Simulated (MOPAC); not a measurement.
# AM1 run of C3H6OSi (SMILES OC#CC[SiH3])

What is the vertical ionisation energy of C3H6OSi at AM1? 

The calculation is run with MOPAC 23.2.5.

8 further runs of the same task are left out: 8 set aside as unsound or not needed.

**1. The molecule**

The species is C3H6OSi (11 atoms), meant as a singlet with charge 0. SMILES: `OC#CC[SiH3]`. Geometry: optimised at AM1.

Bond lengths: O1–C2 1.325 Å, C2–C3 1.196 Å, C3–C4 1.417 Å, C4–Si5 1.830 Å, O1–H6 0.977 Å, C4–H7 1.124 Å, C4–H8 1.124 Å, Si5–H9 1.462 Å, Si5–H10 1.462 Å, Si5–H11 1.463 Å. Some angles: O1–C2–C3 173.6°, C2–C3–C4 178.0°, C3–C4–Si5 109.2°, C2–O1–H6 105.8°, C3–C4–H7 109.8°, C3–C4–H8 109.9°, Si5–C4–H7 110.8°, Si5–C4–H8 110.8°, C4–Si5–H9 111.1°, C4–Si5–H10 111.1°.

**2. The harmonic vibrations at AM1**

File run.mop:

```
FORCE THERMO(298,398,100) AM1 AUX(PRECISION=9) THREADS=1
job C3H6OSi

O      0.642736 +1     1.776735 +1     2.585504 +1
C      0.142675 +1     0.926744 +1     1.700747 +1
C     -0.213062 +1     0.201732 +1     0.818212 +1
C     -0.670749 +1    -0.673205 +1    -0.198726 +1
Si     0.396862 +1    -0.491524 +1    -1.673519 +1
H      0.095652 +1     1.676464 +1     3.388524 +1
H     -0.656967 +1    -1.732730 +1     0.174987 +1
H     -1.740628 +1    -0.439775 +1    -0.450291 +1
H      0.347466 +1     0.873302 +1    -2.195327 +1
H      1.785174 +1    -0.830110 +1    -1.364631 +1
H     -0.070694 +1    -1.397799 +1    -2.722765 +1
```

On the command line:

```sh
$ mopac run.mop
```

run.out, cut to the lines that bear on the results:

```text
MOPAC v23.2.5
AM1 CALCULATION RESULTS
[...]
           Empirical Formula: C3 H6 O Si  =    11 atoms
      MOLECULAR POINT GROUP   :   Cs
[...]
 DIPOLE           X         Y         Z       TOTAL
 POINT-CHG.     0.989    -0.314     0.017     1.038
 HYBRID        -0.494    -1.208    -0.005     1.305
 SUM            0.496    -1.522     0.012     1.601
          GRADIENT NORM =   0.01836
[...]
          ZERO POINT ENERGY      47.298 KCAL/MOL
[...]
 FREQUENCY            59.34         Si 5 -- H 11         +27.9% (601.6%)      0.0%
[...]
 FREQUENCY           102.58         C  4 -- Si 5         +21.3% (115.6%)      0.0%
[...]
 FREQUENCY          2519.91         C  2 -- C  3         +50.3% ( 96.6%)    100.0%
[...]
 FREQUENCY          3000.12         C  4 -- H  8         +49.1% ( 72.4%)     97.5%
[...]
 FREQUENCY          3078.59         C  4 -- H  8         +49.5% ( 69.2%)     97.2%
[...]
 FREQUENCY          3380.75         O  1 -- H  6         +99.5% ( 99.8%)     99.9%
[...]
   TEMP. (K)   PARTITION FUNCTION   H.O.F.    ENTHALPY  HEAT CAPACITY ENTROPY
                                   KCAL/MOL   CAL/MOLE    CAL/K/MOL  CAL/K/MOL
 298.00  VIB.     0.7433D+02                  2914.9498    19.0865    18.3437
         ROT.     0.1531D+06                   888.2803     2.9808    26.7053
         INT.     0.1138D+08                  3803.2301    22.0673    45.0491
         TRA.     0.7733D+27                  1480.4672     4.9680    39.2719
         TOT.                        6.069    5283.6973    27.0353    84.3210
 298.00  VIB.     0.7433D+02                  2914.9498    19.0865    18.3437
         ROT.     0.1531D+06                   888.2803     2.9808    26.7053
[...]
           FORCE CONSTANT IN CARTESIAN COORDINATES (Millidynes/A)
    ATOM   CHEMICAL       X               Y               Z
   NUMBER   SYMBOL  FORCE CONSTANT  FORCE CONSTANT  FORCE CONSTANT
      1       O       11.722225        6.929409        0.203223
      2       C       27.799907        1.628065        0.751929
      3       C       25.759275        1.479470        1.124403
      4       C        9.910512        5.071522        7.100313
      5      Si        4.443045        3.982771        4.438501
      6       H        1.610123        5.886246        0.009999
      7       H        1.402983        1.618357        3.472763
      8       H        1.395761        1.529012        3.569331
      9       H        0.562376        0.845190        1.968067
     10       H        0.558394        0.791694        2.025545
[...]
 * JOB ENDED NORMALLY *
[...]
```

Run time: 0.22 s. Hardware: 1 thread of Arm Neoverse N1, shared host.

**3. The doublet cation: a single-point energy at AM1**

File job.mop:

```
AM1 DISP UHF CHARGE=1 1SCF THREADS=1 AUX(PRECISION=6)
C3H6OSi, AM1

O      0.642736 1     1.776735 1     2.585504 1
C      0.142675 1     0.926744 1     1.700747 1
C     -0.213062 1     0.201732 1     0.818212 1
C     -0.670749 1    -0.673205 1    -0.198726 1
Si     0.396862 1    -0.491524 1    -1.673519 1
H      0.095652 1     1.676464 1     3.388524 1
H     -0.656967 1    -1.732730 1     0.174987 1
H     -1.740628 1    -0.439775 1    -0.450291 1
H      0.347466 1     0.873302 1    -2.195327 1
H      1.785174 1    -0.830110 1    -1.364631 1
H     -0.070694 1    -1.397799 1    -2.722765 1
```

On the command line:

```sh
$ mopac job.mop
```

job.out, cut to the lines that bear on the results:

```text
MOPAC v23.2.5
AM1 CALCULATION RESULTS
[...]
           Empirical Formula: C3 H6 O Si  =    11 atoms
      MOLECULAR POINT GROUP   :   Cs
[...]
     SCF FIELD WAS ACHIEVED
[...]
                              SUM =        224.36826 KCAL/MOL = FINAL HEAT OF FORMATION
          TOTAL ENERGY            =       -859.26825 EV
          ELECTRONIC ENERGY       =      -2685.74013 EV
          CORE-CORE REPULSION     =       1826.47188 EV
          COSMO AREA              =        135.88 SQUARE ANGSTROMS
          COSMO VOLUME            =        123.82 CUBIC ANGSTROMS
          IONIZATION POTENTIAL    =         15.851824 EV
          ALPHA SOMO LUMO (EV)    =        -15.852 -5.447
          BETA  SOMO LUMO (EV)    =        -15.877 -9.041
          NO. OF ALPHA ELECTRONS  =         14
          NO. OF BETA  ELECTRONS  =         13
          MOLECULAR WEIGHT        =         86.1653         POINT GROUP:  Cs
[...]
              NET ATOMIC CHARGES AND DIPOLE CONTRIBUTIONS
  ATOM NO.   TYPE          CHARGE      No. of ELECS.   s-Pop       p-Pop
    1          O           0.065385        5.9346     1.85706     4.07756
    2          C           0.053969        3.9460     1.18429     2.76174
    3          C           0.173135        3.8269     1.21945     2.60741
    4          C          -0.434334        4.4343     1.24482     3.18952
    5         Si           0.790129        3.2099     0.83875     2.37112
    6          H           0.302245        0.6978     0.69776
    7          H           0.215385        0.7846     0.78462
    8          H           0.218560        0.7814     0.78144
    9          H          -0.136333        1.1363     1.13633
   10          H          -0.136608        1.1366     1.13661
   11          H          -0.111532        1.1115     1.11153
 DIPOLE           X         Y         Z       TOTAL
 POINT-CHG.    -1.447     0.390     3.355     3.674
 HYBRID        -0.744     0.084     1.509     1.685
 SUM           -2.191     0.474     4.864     5.356
[...]
                    (S**2)  =    0.765911
[...]
 * JOB ENDED NORMALLY *
[...]
```

It took 0.04 s on 1 thread of Arm Neoverse N1, shared host.

**4. Summary of results**

Level: AM1.

| quantity | value |
| --- | --- |
| run 2, AM1: heat of formation | 6.1 kcal/mol |
| run 2, AM1: lowest harmonic wavenumber | 59 cm⁻¹ |
| run 2, AM1: highest harmonic wavenumber | 3381 cm⁻¹ |
| run 2, AM1: zero-point energy | 197.9 kJ/mol |
| doublet cation: total energy | -31.57753 Eh |
| doublet cation: HOMO energy (over α and β) | -15.85 eV |
| doublet cation: LUMO energy (over α and β) | -9.04 eV |
| doublet cation: heat of formation | 224.4 kcal/mol |
| doublet cation: ⟨S²⟩ | 0.766 |
| vertical ionisation energy (to the doublet cation) | 9.466 eV |

What this shows: Removing an electron at fixed nuclei costs 9.47 eV (913 kJ/mol). All 27 modes (run 2, AM1) are real, so the shape is a minimum at this level.
